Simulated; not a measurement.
# Th27P27, 54 atoms: time against threads, part 2 of 2

Single point, PBE, plane waves PAW. Earlier steps stand in the parts before.

## 3. On 32 threads

Contents of input.yaml:

```yaml
crystal:
  lattice:
    - [0.000000, 8.740500, 8.740500]
    - [8.740500, 0.000000, 8.740500]
    - [8.740500, 8.740500, 0.000000]
  atoms:
    - { symbol: Th, position: [0.000000, 0.000000, 0.000000] }
    - { symbol: P, position: [0.166667, 0.166667, 0.166667] }
    - { symbol: Th, position: [0.000000, 0.000000, 0.333333] }
    - { symbol: P, position: [0.166667, 0.166667, 0.500000] }
    - { symbol: Th, position: [0.000000, 0.000000, 0.666667] }
    - { symbol: P, position: [0.166667, 0.166667, 0.833333] }
    - { symbol: Th, position: [0.000000, 0.333333, 0.000000] }
    - { symbol: P, position: [0.166667, 0.500000, 0.166667] }
    - { symbol: Th, position: [0.000000, 0.333333, 0.333333] }
    - { symbol: P, position: [0.166667, 0.500000, 0.500000] }
    - { symbol: Th, position: [0.000000, 0.333333, 0.666667] }
    - { symbol: P, position: [0.166667, 0.500000, 0.833333] }
    - { symbol: Th, position: [0.000000, 0.666667, 0.000000] }
    - { symbol: P, position: [0.166667, 0.833333, 0.166667] }
    - { symbol: Th, position: [0.000000, 0.666667, 0.333333] }
    - { symbol: P, position: [0.166667, 0.833333, 0.500000] }
    - { symbol: Th, position: [0.000000, 0.666667, 0.666667] }
    - { symbol: P, position: [0.166667, 0.833333, 0.833333] }
    - { symbol: Th, position: [0.333333, 0.000000, 0.000000] }
    - { symbol: P, position: [0.500000, 0.166667, 0.166667] }
    - { symbol: Th, position: [0.333333, 0.000000, 0.333333] }
    - { symbol: P, position: [0.500000, 0.166667, 0.500000] }
    - { symbol: Th, position: [0.333333, 0.000000, 0.666667] }
    - { symbol: P, position: [0.500000, 0.166667, 0.833333] }
    - { symbol: Th, position: [0.333333, 0.333333, 0.000000] }
    - { symbol: P, position: [0.500000, 0.500000, 0.166667] }
    - { symbol: Th, position: [0.333333, 0.333333, 0.333333] }
    - { symbol: P, position: [0.500000, 0.500000, 0.500000] }
    - { symbol: Th, position: [0.333333, 0.333333, 0.666667] }
    - { symbol: P, position: [0.500000, 0.500000, 0.833333] }
    - { symbol: Th, position: [0.333333, 0.666667, 0.000000] }
    - { symbol: P, position: [0.500000, 0.833333, 0.166667] }
    - { symbol: Th, position: [0.333333, 0.666667, 0.333333] }
    - { symbol: P, position: [0.500000, 0.833333, 0.500000] }
    - { symbol: Th, position: [0.333333, 0.666667, 0.666667] }
    - { symbol: P, position: [0.500000, 0.833333, 0.833333] }
    - { symbol: Th, position: [0.666667, 0.000000, 0.000000] }
    - { symbol: P, position: [0.833333, 0.166667, 0.166667] }
    - { symbol: Th, position: [0.666667, 0.000000, 0.333333] }
    - { symbol: P, position: [0.833333, 0.166667, 0.500000] }
    - { symbol: Th, position: [0.666667, 0.000000, 0.666667] }
    - { symbol: P, position: [0.833333, 0.166667, 0.833333] }
    - { symbol: Th, position: [0.666667, 0.333333, 0.000000] }
    - { symbol: P, position: [0.833333, 0.500000, 0.166667] }
    - { symbol: Th, position: [0.666667, 0.333333, 0.333333] }
    - { symbol: P, position: [0.833333, 0.500000, 0.500000] }
    - { symbol: Th, position: [0.666667, 0.333333, 0.666667] }
    - { symbol: P, position: [0.833333, 0.500000, 0.833333] }
    - { symbol: Th, position: [0.666667, 0.666667, 0.000000] }
    - { symbol: P, position: [0.833333, 0.833333, 0.166667] }
    - { symbol: Th, position: [0.666667, 0.666667, 0.333333] }
    - { symbol: P, position: [0.833333, 0.833333, 0.500000] }
    - { symbol: Th, position: [0.666667, 0.666667, 0.666667] }
    - { symbol: P, position: [0.833333, 0.833333, 0.833333] }
  symmetry: { detect: false }
kpoints:
  mp_grid: { grid: [2, 2, 2] }
hamiltonian:
  xc: pbe
magnetization: { noncollinear: true, spin_orbit: true }
scf:
  occupations: { method: fermi_dirac, width: 0.1 }
output: { eigenvalues: true }
```

On the command line:

```bash
$ dft run input.yaml --threads 32 --backend cpu --events-out ev --progress --plain --runs-dir out
```

Log:

```text
pinning: not binding workers (pin `auto` leaves the workers unbound: the CPU quota is narrower than the CPUs that the planning thread may run on, so engines sharing the machine would bind the same CPUs; pin `on` binds them even so)
Engine: dft, x86_64-unknown-linux-gnu
Pseudopotentials: kind: paw_fr
Pseudopotential: Th, paw_fr, valence charge 12, recommended cutoff 420 eV (normal), Th.paw#standard-fr
Pseudopotential: P, paw_fr, valence charge 5, recommended cutoff 420 eV (normal), P.paw#standard-fr
Functional definition: PBE
  exchange = pbe_x(kappa = kappa, mu = beta*pi^2/3)
  correlation = pbe_c(beta = beta)
non-collinear run that drives no moment, with spin-orbit: no starting moment large enough to seed its density (crystal.atoms[].spin), no starting occupations that ask for one, no magnetisation constraint and no magnetic field, so the semilocal B_xc is pinned t
Crystal: 54 atoms, lattice volume = 1335.484 Å³
Basis set: ecut = 420 eV, 26229 PW (Γ)
Bands: 568, of which v1, the nominal top of the filled ones, is band 459 counted from 1 (458 counted from 0)
Symmetry: 1 space group operations
k-points: 8
Projection manifold: j_resolved (fully-relativistic pseudo-atomic orbitals)
Non-local potential: Th, projectors of the file, l = 0: 3, l = 1: 4, l = 2: 4, l = 3: 6
Non-local potential: P, projectors of the file, l = 0: 2, l = 1: 4, l = 2: 4
PAW form: soft (Blöchl's): semilocal exchange-correlation on the pseudo side does not see the compensation charge
PAW one-centre angular grid: Th, 590 points (default); XC on 64 Gauss nodes
PAW one-centre angular grid: P, 110 points (default); XC on 64 Gauss nodes
Initial density: superposition of atomic densities (chi_scale 0.1, normalization cell, long waves kept (reshape's long-wave potential 0.00 eV rms))
Initial wavefunctions: pseudopotential atomic-orbital guess
Functional: x = pbe(κ = 0.804, μ = 0.2195149727645171), c = pbe(β = 0.06672455060314922)
SCF iter   1: F=—  HF=-379779.883228 eV  |F-HF|=—  |Δ(HF+E_count)|=         —  Δρ=2.64e-2  dr2=1.50e1  dr2_m=4.23e-15 (ungated)  ethr=3.10e-3  |M|=2.50e-8 ∫|m|=1.23e-6 μB  |m|>n=0.0e0 m-floor=0.0e0 τ_xc=0.0e0  β_m=0.30  ⟨swp⟩=7.4  Hψ=14996  notcnv=0
preconditioner: auto → Kerker (q_TF=auto, 2.283 Å⁻¹)  [metal: Δε(μ)=0.180 eV  Ē_g=9.196 eV  σ=0.100 eV  W_gap=0.39  n_scr=282 (ndim 8)  ℏωp=19.0 eV  f_vac=0.000  D(μ)=19.09/eV (n_scr^D=112)]
spin=Noncollinear: Kerker preconditioning applied to the charge; magnetization (m_x, m_y, m_z) channels mix plain (no charge-response kernel on spin).
SCF iter   2: F=—  HF=-379778.013036 eV  |F-HF|=—  |Δ(HF+E_count)|=    1.87e0  Δρ=1.94e-2  dr2=7.42e0  dr2_m=5.19e-15 (ungated)  ethr=3.10e-3  |M|=5.74e-8 ∫|m|=1.29e-6 μB  |m|>n=0.0e0 m-floor=0.0e0 τ_xc=0.0e0  β_m=0.65  ⟨swp⟩=2.4  Hψ=2898  notcnv=0
SCF iter   3: F=—  HF=-379776.487215 eV  |F-HF|=—  |Δ(HF+E_count)|=    1.53e0  Δρ=3.78e-3  dr2=1.51e-1  dr2_m=3.19e-14 (ungated)  ethr=1.62e-3  |M|=1.89e-8 ∫|m|=1.32e-6 μB  |m|>n=0.0e0 m-floor=0.0e0 τ_xc=0.0e0  β_m=0.82  ⟨swp⟩=4.0  Hψ=4206  notcnv=0
[... 2 lines left out ...]
SCF iter   6: F=—  HF=-379776.517369 eV  |F-HF|=—  |Δ(HF+E_count)|=   3.37e-5  Δρ=3.71e-5  dr2=1.84e-5  dr2_m=1.38e-14 (ungated)  ethr=7.72e-8  |M|=5.51e-8 ∫|m|=1.31e-6 μB  |m|>n=0.0e0 m-floor=0.0e0 τ_xc=0.0e0  β_m=0.98  ⟨swp⟩=3.1  Hψ=4192  notcnv=0
SCF iter   7: F=—  HF=-379776.518565 eV  |F-HF|=—  |Δ(HF+E_count)|=   1.20e-3  Δρ=5.53e-6  dr2=6.43e-7  dr2_m=1.46e-14 (ungated)  ethr=4.00e-9  |M|=1.14e-8 ∫|m|=1.31e-6 μB  |m|>n=0.0e0 m-floor=0.0e0 τ_xc=0.0e0  β_m=0.98  ⟨swp⟩=2.6  Hψ=4223  notcnv=0
SCF iter   8: F=-379776.518565 eV  HF=-379776.518565 eV  |F-HF|=8.15e-10  |Δ(HF+E_count)|=   1.92e-9  Δρ=9.63e-7  dr2=1.27e-8  dr2_m=4.55e-15 (ungated)  ethr=2.18e-11  |M|=7.04e-16 ∫|m|=5.40e-15 μB  |m|>n=0.0e0 m-floor=0.0e0 τ_xc=0.0e0  ⟨swp⟩=17.2  Hψ=9057  no
SCF 1 converged in 8 iterations: F = -379776.518565 eV  dr2 = 1.27e-8
SCF converged after 8 iterations
Magnetization: |M| = 0.0000 μB,  M = (-0.0000, -0.0000, -0.0000) μB
Absolute magnetization: 0.0000 μB (∫|m|, with the PAW one-centre terms)
  site 0: m = (-0.0000, -0.0000, -0.0000) μB, |m| = 0.0000 μB  (R = 1.20 Å)
  site 1: m = (-0.0000, -0.0000, +0.0000) μB, |m| = 0.0000 μB  (R = 1.20 Å)
  site 2: m = (-0.0000, +0.0000, +0.0000) μB, |m| = 0.0000 μB  (R = 1.20 Å)
  site 3: m = (-0.0000, +0.0000, +0.0000) μB, |m| = 0.0000 μB  (R = 1.20 Å)
  site 4: m = (+0.0000, -0.0000, +0.0000) μB, |m| = 0.0000 μB  (R = 1.20 Å)
  site 5: m = (-0.0000, +0.0000, +0.0000) μB, |m| = 0.0000 μB  (R = 1.20 Å)
  site 6: m = (-0.0000, -0.0000, +0.0000) μB, |m| = 0.0000 μB  (R = 1.20 Å)
  site 7: m = (-0.0000, +0.0000, +0.0000) μB, |m| = 0.0000 μB  (R = 1.20 Å)
  site 8: m = (+0.0000, -0.0000, +0.0000) μB, |m| = 0.0000 μB  (R = 1.20 Å)
  site 9: m = (+0.0000, -0.0000, -0.0000) μB, |m| = 0.0000 μB  (R = 1.20 Å)
  site 10: m = (+0.0000, -0.0000, +0.0000) μB, |m| = 0.0000 μB  (R = 1.20 Å)
  site 11: m = (-0.0000, -0.0000, -0.0000) μB, |m| = 0.0000 μB  (R = 1.20 Å)
  site 12: m = (+0.0000, +0.0000, +0.0000) μB, |m| = 0.0000 μB  (R = 1.20 Å)
  site 13: m = (-0.0000, -0.0000, +0.0000) μB, |m| = 0.0000 μB  (R = 1.20 Å)
  site 14: m = (+0.0000, +0.0000, -0.0000) μB, |m| = 0.0000 μB  (R = 1.20 Å)
  site 15: m = (-0.0000, -0.0000, -0.0000) μB, |m| = 0.0000 μB  (R = 1.20 Å)
  site 16: m = (-0.0000, +0.0000, -0.0000) μB, |m| = 0.0000 μB  (R = 1.20 Å)
  site 17: m = (+0.0000, -0.0000, +0.0000) μB, |m| = 0.0000 μB  (R = 1.20 Å)
  site 18: m = (+0.0000, -0.0000, +0.0000) μB, |m| = 0.0000 μB  (R = 1.20 Å)
  site 19: m = (-0.0000, -0.0000, -0.0000) μB, |m| = 0.0000 μB  (R = 1.20 Å)
  site 20: m = (-0.0000, -0.0000, -0.0000) μB, |m| = 0.0000 μB  (R = 1.20 Å)
  site 21: m = (-0.0000, -0.0000, -0.0000) μB, |m| = 0.0000 μB  (R = 1.20 Å)
  site 22: m = (+0.0000, -0.0000, +0.0000) μB, |m| = 0.0000 μB  (R = 1.20 Å)
  site 23: m = (-0.0000, +0.0000, +0.0000) μB, |m| = 0.0000 μB  (R = 1.20 Å)
  site 24: m = (-0.0000, -0.0000, -0.0000) μB, |m| = 0.0000 μB  (R = 1.20 Å)
  site 25: m = (-0.0000, +0.0000, -0.0000) μB, |m| = 0.0000 μB  (R = 1.20 Å)
  site 26: m = (-0.0000, +0.0000, -0.0000) μB, |m| = 0.0000 μB  (R = 1.20 Å)
  site 27: m = (-0.0000, -0.0000, -0.0000) μB, |m| = 0.0000 μB  (R = 1.20 Å)
  site 28: m = (-0.0000, -0.0000, -0.0000) μB, |m| = 0.0000 μB  (R = 1.20 Å)
  site 29: m = (-0.0000, +0.0000, +0.0000) μB, |m| = 0.0000 μB  (R = 1.20 Å)
  site 30: m = (-0.0000, -0.0000, +0.0000) μB, |m| = 0.0000 μB  (R = 1.20 Å)
  site 31: m = (-0.0000, +0.0000, +0.0000) μB, |m| = 0.0000 μB  (R = 1.20 Å)
  site 32: m = (-0.0000, +0.0000, -0.0000) μB, |m| = 0.0000 μB  (R = 1.20 Å)
  site 33: m = (-0.0000, +0.0000, -0.0000) μB, |m| = 0.0000 μB  (R = 1.20 Å)
  site 34: m = (+0.0000, -0.0000, -0.0000) μB, |m| = 0.0000 μB  (R = 1.20 Å)
  site 35: m = (-0.0000, -0.0000, -0.0000) μB, |m| = 0.0000 μB  (R = 1.20 Å)
  site 36: m = (+0.0000, +0.0000, +0.0000) μB, |m| = 0.0000 μB  (R = 1.20 Å)
  site 37: m = (-0.0000, -0.0000, +0.0000) μB, |m| = 0.0000 μB  (R = 1.20 Å)
  site 38: m = (-0.0000, +0.0000, -0.0000) μB, |m| = 0.0000 μB  (R = 1.20 Å)
  site 39: m = (+0.0000, -0.0000, -0.0000) μB, |m| = 0.0000 μB  (R = 1.20 Å)
  site 40: m = (+0.0000, -0.0000, -0.0000) μB, |m| = 0.0000 μB  (R = 1.20 Å)
  site 41: m = (-0.0000, +0.0000, +0.0000) μB, |m| = 0.0000 μB  (R = 1.20 Å)
  site 42: m = (+0.0000, -0.0000, -0.0000) μB, |m| = 0.0000 μB  (R = 1.20 Å)
  site 43: m = (-0.0000, -0.0000, +0.0000) μB, |m| = 0.0000 μB  (R = 1.20 Å)
  site 44: m = (+0.0000, +0.0000, -0.0000) μB, |m| = 0.0000 μB  (R = 1.20 Å)
  site 45: m = (+0.0000, -0.0000, -0.0000) μB, |m| = 0.0000 μB  (R = 1.20 Å)
  site 46: m = (-0.0000, +0.0000, -0.0000) μB, |m| = 0.0000 μB  (R = 1.20 Å)
  site 47: m = (-0.0000, +0.0000, -0.0000) μB, |m| = 0.0000 μB  (R = 1.20 Å)
  site 48: m = (+0.0000, -0.0000, -0.0000) μB, |m| = 0.0000 μB  (R = 1.20 Å)
  site 49: m = (-0.0000, +0.0000, -0.0000) μB, |m| = 0.0000 μB  (R = 1.20 Å)
  site 50: m = (-0.0000, +0.0000, -0.0000) μB, |m| = 0.0000 μB  (R = 1.20 Å)
  site 51: m = (+0.0000, -0.0000, -0.0000) μB, |m| = 0.0000 μB  (R = 1.20 Å)
  site 52: m = (+0.0000, -0.0000, +0.0000) μB, |m| = 0.0000 μB  (R = 1.20 Å)
  site 53: m = (-0.0000, +0.0000, +0.0000) μB, |m| = 0.0000 μB  (R = 1.20 Å)
Free energy (F): -379776.518565 eV
Harris-Foulkes:  -379776.518565 eV  (|F-HF|=8.15e-10)
Internal energy: -379775.710497 eV  (E = F + TS)
E sigma→0 (E₀):  -379776.114531 eV
Entropy (-TS):   -0.808068 eV (-14.964 meV/atom)
Fermi energy:    13.259402 eV
--- Per-component energies (eV) ---
  E_band       = -51.506592
  E_kinetic    = 8080.712610
  E_local      = -10687.687622  (includes V_loc(G=0)·N_el)
  E_nonlocal   = 5122.214576
  E_hartree    = 2689.987044
  E_xc         = -12226.871256
  E_vxc        = -6485.453061  (∫ρ·V_xc dr)
  E_paw        = -342541.919176  (= ΣΔE_a)
  E_vpaw       = -1461.264001  (= ΣTr[D̂ρ^β])
  E_aug_tail   = 0.000074  (compensation charges beyond the density's cutoff)
  E_ewald      = -30212.146746
  E_smearing   = -0.808068  (= −TS)
  E_closure    = -0.000000  (closes the sum)
  Σ components = -379776.518565   (vs F -379776.518565, Δ=0.00e0)
--- Band table (eV; the first three rows and the last of 8) ---
  k-point 0: bands = ["-26.1378", "-26.1378", "-26.1051", "-26.1051", "-26.1051", "-26.1051", "-26.1051", "-26.1051", "-26.1051", "-26.1051", "-26.1051", "-26.1051", "-26.1051", "-26.1051", "-26.1051", "-26.1051", "-26.1051", "-26.1051", "-26.0946", "-26.0946"
  k-point 1: bands = ["-26.1269", "-26.1269", "-26.1269", "-26.1269", "-26.1053", "-26.1053", "-26.1053", "-26.1053", "-26.1053", "-26.1053", "-26.1053", "-26.1053", "-26.1053", "-26.1053", "-26.1053", "-26.1053", "-26.0943", "-26.0943", "-26.0943", "-26.0943"
  k-point 2: bands = ["-26.1269", "-26.1269", "-26.1269", "-26.1269", "-26.1053", "-26.1053", "-26.1053", "-26.1053", "-26.1053", "-26.1053", "-26.1053", "-26.1053", "-26.1053", "-26.1053", "-26.1052", "-26.1052", "-26.0943", "-26.0943", "-26.0943", "-26.0943"
  k-point 7: bands = ["-26.1269", "-26.1269", "-26.1269", "-26.1269", "-26.1053", "-26.1053", "-26.1053", "-26.1053", "-26.1053", "-26.1053", "-26.1053", "-26.1053", "-26.1053", "-26.1053", "-26.1053", "-26.1053", "-26.0943", "-26.0943", "-26.0943", "-26.0943"
```

Wall time 96 s, CPU time 46 min, peak memory 72 GiB, 8 SCF iterations in all (32 threads).

## 4. Speed-up with more threads

| threads | wall time | speed-up | efficiency | CPU time |
| --- | --- | --- | --- | --- |
| 32 | 96 s | 1 | 100 % | 46 min |
| 96 | 41 s | 2.4 | 79 % | 54 min |

## 5. Results

The summary covers parts 1 to 2.

```
                      quantity                 value
                     reference    41 s on 96 threads
          fastest over threads            41 s on 96
speed-up from 32 to 96 threads  2.4 (79 % efficient)
```

What this shows: Going from 32 to 96 threads cuts the time by a factor of 2.4, 79 % of the ideal. In the reference run the eigensolver takes 76 % of the time. The figures hold for this build, input and host.

Hardware used for the timed runs behind this: 32 to 96 threads of Intel Xeon 6975P-C (Granite Rapids). The program was a development build.
